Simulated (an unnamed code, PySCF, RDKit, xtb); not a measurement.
# C5H7GeNO: which of the isomers drawn lies lowest?, part 2 of 2

A sample of isomers of C5H7GeNO is drawn. Aim: find which of them has the lowest free energy at 298.15 K, then its properties. The sample is small against all isomers, and the most stable one of this formula need not be in it.

xtb, the unnamed code and PySCF; isolated molecules. Earlier steps stand in the parts before.

**11. c855a at CCSD(T)/def2-SVP**

Input file input.yaml:

```yaml
crystal:
  periodic: [false, false, false]
  atoms:
    - symbol: C
      position_ang: [1.222482, 1.341270, 2.312701]
    - symbol: C
      position_ang: [1.416311, 1.883989, 0.978776]
    - symbol: C
      position_ang: [0.104421, 2.175909, 0.267065]
    - symbol: C
      position_ang: [-0.488752, 1.403956, -0.657739]
    - symbol: C
      position_ang: [-0.048897, 0.088962, -1.226884]
    - symbol: Ge
      position_ang: [2.441818, 0.619731, -0.151772]
    - symbol: N
      position_ang: [1.073896, 0.879499, 3.371822]
    - symbol: O
      position_ang: [1.152779, -0.459213, -0.745064]
    - symbol: H
      position_ang: [2.000948, 2.817176, 1.075409]
    - symbol: H
      position_ang: [-0.390605, 3.109523, 0.559239]
    - symbol: H
      position_ang: [-1.435830, 1.764834, -1.079543]
    - symbol: H
      position_ang: [-0.011767, 0.196188, -2.333789]
    - symbol: H
      position_ang: [-0.851326, -0.650298, -1.033204]
    - symbol: H
      position_ang: [3.407910, -0.279032, 0.613570]
    - symbol: H
      position_ang: [3.086927, 1.407581, -1.306782]
basis:
  gaussian:
    orbitals: def2-SVP
correlation:
  method: ccsd_t
  frozen_orbitals: {Ge: 9, C: 1, O: 1, "N": 1, H: 0}
```

Launch:

```console
$ dft run input.yaml --threads 4 --pin off --max-ram 7830MiB --events-out events.jsonl --progress --plain --runs-dir runs
```

Standard output (excerpt; [...] marks lines left out):

```text
Warning: RAYON_NUM_THREADS=4 ignored (pool sized by the plan → 4); use --threads N
Functional definition: HF
  name "HF"
[...]
1680 factors; integrals over basis functions are off by at most 1.2e-3 eV
[...]
mean field -65240.96215910 eV, -2397.5611374346 hartree, gradient 9.9e-6 eV, S^2 0.000000; 0 other end points of the search recorded, 0 dependent functions left out
16 core orbitals not correlated: weight in the atoms' cores, before any rotation towards them, 1.000 or more for the frozen orbitals, at most 0.000 for the correlated occupied ones
reference -65240.96215910 eV, -2397.5611374346 hartree; 26, 26 occupied and 123, 123 virtual orbitals, 1680 factors
second order -33.23284516 eV of doubles, -0.00000000 eV of singles
cycle   1  -33.15342559 eV  change    7.9e-2 eV  update   1.5e-1
[...]
cycle   9  -34.41740254 eV  change   -1.4e-5 eV  update   3.5e-5
perturbative correction -1.27752938 eV, -0.0469483388 hartree
Total energy: -65276.65709102 eV, -2398.8729019878 hartree
```

Wall time 86 s (4 threads of Arm Neoverse V1, shared host); peak memory 1.9 GiB.

For c630a, c795a the log finds that unrestricted Hartree-Fock orbitals lie lower, a sign to watch the closed-shell reference there.

**12. Free energies and the winner**

Energies in kcal/mol from c630a; G adds the thermal terms to the CCSD(T)/def2-SVP + MP2/def2-TZVPP - MP2/def2-SVP energy. The columns left of the relaxed level are at the tight-binding geometries.

```tsv
label	SMILES	spin	GFN2-xTB	HF/STO-3G	r2SCAN-D4/def2-SVP	r2SCAN-D4/def2-SVP, relaxed	HF/def2-SVP	MP2/def2-SVP	CCSD(T)/def2-SVP + MP2/def2-TZVPP - MP2/def2-SVP	G	share at equilibrium	T1
c630a	[GeH3][O]c1cccnc1	singlet	0.0	0.0	0.0	0.0	0.0	0.0	0.0	0.0	100.0 %	0.012
c855a	N#C[C@@H]1C=CC[O][GeH2]1	singlet	40.4	6.0	25.5	24.2	14.8	15.3	11.1	11.6	< 0.1 %	0.012
c795a	C=[N][GeH2][c]1ccco1	singlet	40.5	19.7	34.3	33.8	35.4	32.4	27.2	26.8	< 0.1 %	0.013
```

Lowest found: c630a, `[GeH3][O]c1cccnc1`, a singlet. Bond lengths: C1–C2 1.402 Å, C2–C3 1.397 Å, C3–C4 1.396 Å, C1–C5 1.411 Å, C4–N7 1.338 Å, C5–N7 1.329 Å, C1–O8 1.349 Å, Ge6–O8 1.808 Å, Ge6–H9 1.525 Å, Ge6–H10 1.535 Å, Ge6–H11 1.535 Å, C2–H12 1.095 Å, C3–H13 1.094 Å, C4–H14 1.097 Å, C5–H15 1.098 Å. Some angles: C1–C2–C3 118.5°, C2–C1–C5 117.7°, C2–C1–O8 124.8°, C5–C1–O8 117.5°, C2–C3–C4 119.0°, C3–C4–N7 122.8°, C1–C5–N7 123.5°, C4–N7–C5 118.4°, C1–O8–Ge6 124.9°, C1–C2–H12 121.1°.

```xyz
15

C     0.5629    1.1283    0.7509
C     0.0307   -0.1061    0.3526
C    -0.4734   -0.9634    1.3341
C    -0.4298   -0.5629    2.6710
C     0.5570    1.4324    2.1292
Ge    1.1899    1.8707   -1.8825
N     0.0766    0.6138    3.0588
O     1.0813    2.0497   -0.0869
H     1.8457    3.1834   -2.2991
H     2.0573    0.6449   -2.2012
H    -0.2291    1.7095   -2.4456
H     0.0077   -0.3978   -0.7029
H    -0.8958   -1.9341    1.0585
H    -0.8185   -1.2163    3.4617
H     0.9716    2.3966    2.4509
```

**13. Density, orbitals and dipole (PBE0/def2-SVPD)**

Input file input.yaml:

```yaml
crystal:
  periodic: [false, false, false]
  atoms:
    - symbol: C
      position_ang: [0.562880, 1.128350, 0.750946]
    - symbol: C
      position_ang: [0.030706, -0.106089, 0.352624]
    - symbol: C
      position_ang: [-0.473410, -0.963417, 1.334150]
    - symbol: C
      position_ang: [-0.429773, -0.562898, 2.671003]
    - symbol: C
      position_ang: [0.556981, 1.432352, 2.129212]
    - symbol: Ge
      position_ang: [1.189903, 1.870741, -1.882458]
    - symbol: N
      position_ang: [0.076580, 0.613842, 3.058828]
    - symbol: O
      position_ang: [1.081338, 2.049712, -0.086868]
    - symbol: H
      position_ang: [1.845651, 3.183389, -2.299148]
    - symbol: H
      position_ang: [2.057337, 0.644919, -2.201221]
    - symbol: H
      position_ang: [-0.229096, 1.709538, -2.445613]
    - symbol: H
      position_ang: [0.007715, -0.397840, -0.702919]
    - symbol: H
      position_ang: [-0.895818, -1.934092, 1.058508]
    - symbol: H
      position_ang: [-0.818513, -1.216252, 3.461707]
    - symbol: H
      position_ang: [0.971613, 2.396615, 2.450937]
basis:
  gaussian:
    orbitals: def2-SVPD
total_charge: 0
hamiltonian:
  xc: pbe0
output: {forces: true, orbitals: {seedname: orbitals}}
```

Launch:

```console
$ dft run input.yaml --threads 4 --pin off --max-ram 7830MiB --events-out events.jsonl --progress --plain --runs-dir runs
```

Standard output (excerpt; [...] marks lines left out):

```text
Warning: RAYON_NUM_THREADS=4 ignored (pool sized by the plan → 4); use --threads N
Functional definition: PBE0
  name "PBE0"
[...]
2097 factors; their error is unknown
[...]
mean field -65323.80362518 eV, -2400.6055051611 hartree, gradient 3.6e-5 eV, S^2 0.000000; 0 other end points of the search recorded, 0 dependent functions left out
[...]
reference -65323.80366690 eV, -2400.6055066942 hartree; 42, 42 occupied and 195, 195 virtual orbitals, 2097 factors
Total energy: -65323.80366690 eV, -2400.6055066942 hartree
Atom 0 at     0.562880     1.128350     0.750946 Å, force    -0.018806    -0.025066     0.055884 eV/Å
Atom 1 at     0.030706    -0.106089     0.352624 Å, force     0.033186     0.105737     0.150182 eV/Å
Atom 2 at    -0.473410    -0.963417     1.334150 Å, force     0.061987     0.144550     0.057172 eV/Å
Atom 3 at    -0.429773    -0.562898     2.671003 Å, force     0.034183     0.073873    -0.005913 eV/Å
[...]
Atom 5 at     1.189903     1.870741    -1.882458 Å, force     0.013629     0.034991     0.026039 eV/Å
Atom 6 at     0.076580     0.613842     3.058828 Å, force    -0.007187    -0.101094    -0.372901 eV/Å
Atom 7 at     1.081338     2.049712    -0.086868 Å, force    -0.101559    -0.197229     0.093756 eV/Å
Atom 8 at     1.845651     3.183389    -2.299148 Å, force     0.020428     0.039736    -0.018256 eV/Å
Atom 9 at     2.057337     0.644919    -2.201221 Å, force     0.013016    -0.030468     0.004401 eV/Å
Atom 10 at    -0.229096     1.709538    -2.445613 Å, force    -0.032070    -0.009480    -0.000351 eV/Å
Atom 11 at     0.007715    -0.397840    -0.702919 Å, force    -0.002464     0.015708     0.091386 eV/Å
Atom 12 at    -0.895818    -1.934092     1.058508 Å, force     0.034954     0.083410     0.034675 eV/Å
Atom 13 at    -0.818513    -1.216252     3.461707 Å, force     0.047537     0.081435    -0.088301 eV/Å
Atom 14 at     0.971613     2.396615     2.450937 Å, force    -0.054253    -0.116792    -0.004834 eV/Å
Dipole moment:     0.017352    -0.150473    -0.817697 e Å
```

It took 9.9 s on 4 threads of Arm Neoverse V1, shared host; peak memory 0.99 GiB.

**14. Electronic excitations (TD-PBE0/def2-SVPD)**

An in-house driver calls PySCF's response routines at TD-PBE0/def2-SVPD; it has no typed input.

Standard output:

```text
coarse grid: 60920 points
cycle   1  E = -2400.5130763013  dE =  6.055e-01  |g| = 7.201e-01  |ddm| = 8.554e+00
cycle   2  E = -2400.3588154446  dE =  1.543e-01  |g| = 1.161e+00  |ddm| = 4.404e+00
cycle   3  E = -2400.5992107148  dE = -2.404e-01  |g| = 1.728e-01  |ddm| = 2.655e+00
cycle   4  E = -2400.6048383125  dE = -5.628e-03  |g| = 5.279e-02  |ddm| = 3.929e-01
cycle   5  E = -2400.6053327391  dE = -4.944e-04  |g| = 2.537e-02  |ddm| = 1.621e-01
cycle   6  E = -2400.6054975045  dE = -1.648e-04  |g| = 4.482e-03  |ddm| = 7.239e-02
cycle   7  E = -2400.6055020102  dE = -4.506e-06  |g| = 1.410e-03  |ddm| = 2.275e-02
final grid: 128888 points
cycle   8  E = -2400.6055749831  dE =  9.634e-07  |g| = 2.425e-03  |ddm| = 2.174e-02
cycle   9  E = -2400.6055710270  dE =  3.956e-06  |g| = 4.495e-03  |ddm| = 2.390e-02
cycle  10  E = -2400.6055765665  dE = -5.540e-06  |g| = 3.991e-04  |ddm| = 1.777e-02
cycle  11  E = -2400.6055766019  dE = -3.541e-08  |g| = 2.489e-05  |ddm| = 1.658e-03
cycle  12  E = -2400.6055766020  dE = -1.091e-10  |g| = 1.062e-05  |ddm| = 1.047e-04
converged SCF energy = -2400.6055766020

Static polarisability (au): isotropic 98.637, principal 65.848 98.756 131.309

Singlet excitations
state   eV       nm        f      main configurations
  1   4.7773    259.5   0.00350   H-1->L 0.99
  2   5.0280    246.6   0.06227   H->L 0.89, H-2->L+2 0.10
  3   5.3817    230.4   0.00021   H->L+1 0.96
  4   5.4153    229.0   0.00012   H-1->L+2 0.98
  5   5.8953    210.3   0.00486   H->L+3 0.98
  6   5.9050    210.0   0.17333   H->L+2 0.85, H-2->L 0.12
  7   6.2315    199.0   0.03520   H-1->L+1 0.96
  8   6.5648    188.9   0.00406   H->L+4 0.98

Triplet excitations (Tamm-Dancoff, eV): 3.8934 4.0064 4.0739
```

The roots found:

```tsv
excited state	energy (eV)	strength
1	4.777	0.0035
2	5.028	0.0623
3	5.382	0.0002
4	5.415	0.0001
5	5.895	0.0049
6	5.905	0.1733
7	6.231	0.0352
8	6.565	0.0041
```

**15. NMR shieldings (GIAO PBE0/pcSseg-1)**

An in-house driver calls PySCF's response routines at GIAO PBE0/pcSseg-1; it has no typed input.

Standard output:

```text
coarse grid: 60920 points
cycle   1  E = -2400.7037644230  dE =  6.073e-01  |g| = 1.067e+00  |ddm| = 3.850e+00
cycle   2  E = -2400.5283157539  dE =  1.754e-01  |g| = 1.423e+00  |ddm| = 1.671e+00
cycle   3  E = -2400.8091040018  dE = -2.808e-01  |g| = 2.949e-01  |ddm| = 1.229e+00
cycle   4  E = -2400.8243033693  dE = -1.520e-02  |g| = 8.152e-02  |ddm| = 2.720e-01
cycle   5  E = -2400.8252795713  dE = -9.762e-04  |g| = 2.848e-02  |ddm| = 8.791e-02
cycle   6  E = -2400.8254911307  dE = -2.116e-04  |g| = 7.372e-03  |ddm| = 3.185e-02
cycle   7  E = -2400.8255030853  dE = -1.195e-05  |g| = 1.402e-03  |ddm| = 7.150e-03
cycle   8  E = -2400.8255034815  dE = -3.962e-07  |g| = 6.897e-04  |ddm| = 2.008e-03
final grid: 128888 points
cycle   9  E = -2400.8255802271  dE =  2.413e-07  |g| = 1.283e-03  |ddm| = 2.736e-03
cycle  10  E = -2400.8255790807  dE =  1.146e-06  |g| = 2.451e-03  |ddm| = 3.647e-03
cycle  11  E = -2400.8255806532  dE = -1.572e-06  |g| = 1.502e-04  |ddm| = 2.462e-03
cycle  12  E = -2400.8255806579  dE = -4.710e-09  |g| = 1.074e-05  |ddm| = 1.177e-04
cycle  13  E = -2400.8255806579  dE =  1.364e-12  |g| = 8.026e-06  |ddm| = 1.776e-05
converged SCF energy = -2400.8255806579

GIAO shielding tensors (ppm)
atom      isotropic    diamagn.    paramagn.     s11        s22        s33       span
  0 C       22.462     257.370    -234.908    -67.568     15.627    119.327    186.895
  1 C       60.968     259.522    -198.554    -29.931     46.409    166.425    196.356
  2 C       55.352     256.477    -201.126    -56.854     53.017    169.892    226.746
  3 C       36.963     252.297    -215.334    -70.434     35.567    145.756    216.190
  4 C       35.278     249.651    -214.373    -58.186     33.732    130.288    188.474
  5 Ge    1421.943    2756.926   -1334.983   1323.991   1326.952   1614.887    290.896
  6 N     -106.726     330.902    -437.627   -428.030   -183.008    290.861    718.891
  7 O      236.190     403.894    -167.704    149.134    261.174    298.263    149.129
  8 H       26.171      27.352      -1.181     19.461     21.993     37.059     17.598
  9 H       25.991      28.765      -2.774     20.029     21.991     35.952     15.924
 10 H       25.991      28.931      -2.941     20.029     21.990     35.953     15.924
 11 H       24.508      35.596     -11.088     19.966     23.064     30.493     10.528
 12 H       24.121      32.308      -8.187     21.168     23.371     27.824      6.656
 13 H       22.853      28.311      -5.458     19.184     22.881     26.493      7.309
 14 H       22.587      28.678      -6.091     18.519     21.253     27.989      9.470
```

Isotropic shieldings, averaged over atoms that the bond graph makes equivalent (absolute, not shifts):

```tsv
atoms	shielding (ppm)
C1	22.5
C2	61.0
C3	55.4
C4	37.0
C5	35.3
Ge6	1421.9
N7	-106.7
O8	236.2
H9, H10, H11	26.05
H12	24.51
H13	24.12
H14	22.85
H15	22.59
```

**16. The cation at the same geometry (PBE0/def2-SVPD)**

Input file input.yaml:

```yaml
crystal:
  periodic: [false, false, false]
  atoms:
    - {symbol: C, position_ang: [0.562880, 1.128350, 0.750946]}
    - {symbol: C, position_ang: [0.030706, -0.106089, 0.352624]}
    - {symbol: C, position_ang: [-0.473410, -0.963417, 1.334150]}
    - {symbol: C, position_ang: [-0.429773, -0.562898, 2.671003]}
    - {symbol: C, position_ang: [0.556981, 1.432352, 2.129212]}
    - {symbol: Ge, position_ang: [1.189903, 1.870741, -1.882458]}
    - {symbol: "N", position_ang: [0.076580, 0.613842, 3.058828]}
    - {symbol: O, position_ang: [1.081338, 2.049712, -0.086868]}
    - {symbol: H, position_ang: [1.845651, 3.183389, -2.299148]}
    - {symbol: H, position_ang: [2.057337, 0.644919, -2.201221]}
    - {symbol: H, position_ang: [-0.229096, 1.709538, -2.445613]}
    - {symbol: H, position_ang: [0.007715, -0.397840, -0.702919]}
    - {symbol: H, position_ang: [-0.895818, -1.934092, 1.058508]}
    - {symbol: H, position_ang: [-0.818513, -1.216252, 3.461707]}
    - {symbol: H, position_ang: [0.971613, 2.396615, 2.450937]}
basis:
  gaussian:
    orbitals: def2-SVPD
total_charge: 1
magnetization:
  spin_polarized: true
  initial_magnetization: 1
hamiltonian:
  xc: {name: PBE0}
```

Launch:

```console
$ dft run input.yaml --threads 4 --pin off --max-ram 7830MiB --events-out events.jsonl --progress --plain --runs-dir runs
```

Standard output:

```text
Warning: RAYON_NUM_THREADS=4 ignored (pool sized by the plan → 4); use --threads N
[... 2 set-up lines as earlier in the session ...]
  parameter a = 0.25
  parameter kappa = 0.804
  parameter beta = 0.06672455060314922
  exchange = (1 - a)*pbe_x(kappa = kappa, mu = beta*pi^2/3) + a*exact_x
  correlation = pbe_c(beta = beta)
2097 factors; their error is unknown
mean field evaluation 1: about -65297.0263 eV, gradient 5.5e1 eV
mean field evaluation 2: about -65155.1404 eV, gradient 1.5e2 eV
mean field evaluation 4: about -65306.1810 eV, gradient 4.0e1 eV
mean field evaluation 8: about -65315.1125 eV, gradient 1.2e0 eV
mean field evaluation 16: about -65315.2574 eV, gradient 8.8e-2 eV
mean field evaluation 32: about -65314.4244 eV, gradient 1.0e1 eV
mean field -65315.25741758 eV, -2400.2914378246 hartree, gradient 3.0e-5 eV, S^2 0.769711; 4 other end points of the search recorded, 0 dependent functions left out
reference -65315.25745869 eV, -2400.2914393353 hartree; 42, 41 occupied and 195, 196 virtual orbitals, 2097 factors
Total energy: -65315.25745869 eV, -2400.2914393353 hartree
```

Run time: 23 s. Hardware: 4 threads of Arm Neoverse V1, shared host; peak memory 1.2 GiB.

Difference from the parent: 8.55 eV.

**17. The anion at the same geometry (PBE0/def2-SVPD)**

Input file input.yaml:

```yaml
crystal:
  periodic: [false, false, false]
  atoms:
    - symbol: C
      position_ang: [0.562880, 1.128350, 0.750946]
    - symbol: C
      position_ang: [0.030706, -0.106089, 0.352624]
    - symbol: C
      position_ang: [-0.473410, -0.963417, 1.334150]
    - symbol: C
      position_ang: [-0.429773, -0.562898, 2.671003]
    - symbol: C
      position_ang: [0.556981, 1.432352, 2.129212]
    - symbol: Ge
      position_ang: [1.189903, 1.870741, -1.882458]
    - symbol: "N"
      position_ang: [0.076580, 0.613842, 3.058828]
    - symbol: O
      position_ang: [1.081338, 2.049712, -0.086868]
    - symbol: H
      position_ang: [1.845651, 3.183389, -2.299148]
    - symbol: H
      position_ang: [2.057337, 0.644919, -2.201221]
    - symbol: H
      position_ang: [-0.229096, 1.709538, -2.445613]
    - symbol: H
      position_ang: [0.007715, -0.397840, -0.702919]
    - symbol: H
      position_ang: [-0.895818, -1.934092, 1.058508]
    - symbol: H
      position_ang: [-0.818513, -1.216252, 3.461707]
    - symbol: H
      position_ang: [0.971613, 2.396615, 2.450937]
basis:
  gaussian: {orbitals: def2-SVPD}
total_charge: -1
magnetization: {spin_polarized: true, initial_magnetization: 1}
hamiltonian: {xc: pbe0}
scf: {lower_state_search: off}
```

Launch:

```console
$ dft run input.yaml --threads 4 --pin off --max-ram 7830MiB --events-out events.jsonl --progress --plain --runs-dir runs
```

Standard output (excerpt; [...] marks lines left out):

```text
Warning: RAYON_NUM_THREADS=4 ignored (pool sized by the plan → 4); use --threads N
[... 2 set-up lines as earlier in the session ...]
[...]
2097 factors; their error is unknown
[...]
mean field -65323.04473999 eV, -2400.5776166447 hartree, gradient 2.1e-6 eV, S^2 0.753219; 0 other end points of the search recorded, 0 dependent functions left out
reference -65323.04478695 eV, -2400.5776183705 hartree; 43, 42 occupied and 194, 195 virtual orbitals, 2097 factors
Total energy: -65323.04478695 eV, -2400.5776183705 hartree
Checks for a lower state left out: stability, starts, cluster_reference, orbital_swaps, neighbouring_geometries, increment
```

Run time: 14 s. Hardware: 4 threads of Arm Neoverse V1, shared host; peak memory 1.3 GiB.

Parent less the species with the added electron: -0.76 eV. The extra electron isn't bound at this geometry, so the number measures the basis, not the molecule.

**18. The triplet at the same geometry (PBE0/def2-SVPD)**

input.yaml: that of step 17 with these lines changed.

```diff
@@ -15,3 +15,3 @@
       position_ang: [1.189903, 1.870741, -1.882458]
-    - symbol: "N"
+    - symbol: N
       position_ang: [0.076580, 0.613842, 3.058828]
@@ -35,5 +35,3 @@
   gaussian: {orbitals: def2-SVPD}
-total_charge: -1
-magnetization: {spin_polarized: true, initial_magnetization: 1}
-hamiltonian: {xc: pbe0}
-scf: {lower_state_search: off}
+magnetization: {spin_polarized: true, initial_magnetization: 2}
+hamiltonian: {xc: {name: PBE0}}
```

Launch:

```console
$ dft run input.yaml --threads 4 --pin off --max-ram 7830MiB --events-out events.jsonl --progress --plain --runs-dir runs
```

Standard output (excerpt; [...] marks lines left out):

```text
Warning: RAYON_NUM_THREADS=4 ignored (pool sized by the plan → 4); use --threads N
[... 7 set-up lines as earlier in the session ...]
2097 factors; their error is unknown
mean field evaluation 1: about -65311.9688 eV, gradient 4.1e1 eV
mean field evaluation 2: about -65284.8884 eV, gradient 7.6e1 eV
mean field evaluation 4: about -65319.4270 eV, gradient 7.3e0 eV
mean field evaluation 8: about -65319.7441 eV, gradient 2.8e-1 eV
mean field evaluation 16: about -65319.8820 eV, gradient 6.8e-2 eV
mean field evaluation 32: about -65319.9041 eV, gradient 8.7e-6 eV
mean field -65319.90407588 eV, -2400.4621993674 hartree, gradient 8.7e-6 eV, S^2 2.026752; 6 other end points of the search recorded, 0 dependent functions left out
reference -65319.90411795 eV, -2400.4622009135 hartree; 43, 41 occupied and 194, 196 virtual orbitals, 2097 factors
Total energy: -65319.90411795 eV, -2400.4622009135 hartree
```

Wall time 68 s (4 threads of Arm Neoverse V1, shared host); peak memory 1.9 GiB.

It lies 3.90 eV above the singlet.

**19. Outcome**

The summary covers parts 1 to 2.

```
                                           quantity                                                                    value
                             lowest structure found                                               [GeH3][O]c1cccnc1, singlet
                                      next finalist             N#C[C@@H]1C=CC[O][GeH2]1, singlet, 11.6 kcal/mol higher in G
          share at equilibrium, among the finalists                                                                  100.0 %
                                             funnel  17 starts, 16 minima at GFN2-xTB, 7 screening runs, 3 relaxed, 3 ranked
                     dipole moment (PBE0/def2-SVPD)                                                                   3.99 D
                       HOMO energy (PBE0/def2-SVPD)                                                                 -6.76 eV
                       LUMO energy (PBE0/def2-SVPD)                                                                 -0.79 eV
                     HOMO–LUMO gap (PBE0/def2-SVPD)                                                                  5.97 eV
              lowest excitation (TD-PBE0/def2-SVPD)                                                      4.78 eV (f = 0.004)
       strongest of the states computed, same level                                                      5.91 eV (f = 0.173)
lowest triplet excitation, same level, Tamm-Dancoff                                                                  3.89 eV
                         vertical ionisation energy                                                                  8.55 eV
                         vertical electron affinity                       -0.76 eV (unbound: the value depends on the basis)
                      vertical triplet less singlet                                                                 +3.90 eV
```

What this shows: The lowest structure found is `[GeH3][O]c1cccnc1`. Among the finalists first place is clear (11.6 kcal/mol); structures outside the list aren't covered. GFN2-xTB, HF/STO-3G, r2SCAN-D4/def2-SVP, r2SCAN-D4/def2-SVP, relaxed, HF/def2-SVP and MP2/def2-SVP already put its bonding pattern lowest among the structures in one piece. The search is not exhaustive (a finite list of starts, one conformer a finalist), so a lower isomer can't be ruled out. Only 6 drawn patterns were tried, so whole families of isomers are missing, and the result ranks this sample alone. The lowest isomer need not be the one that is made and kept in a bottle, which depends on barriers.
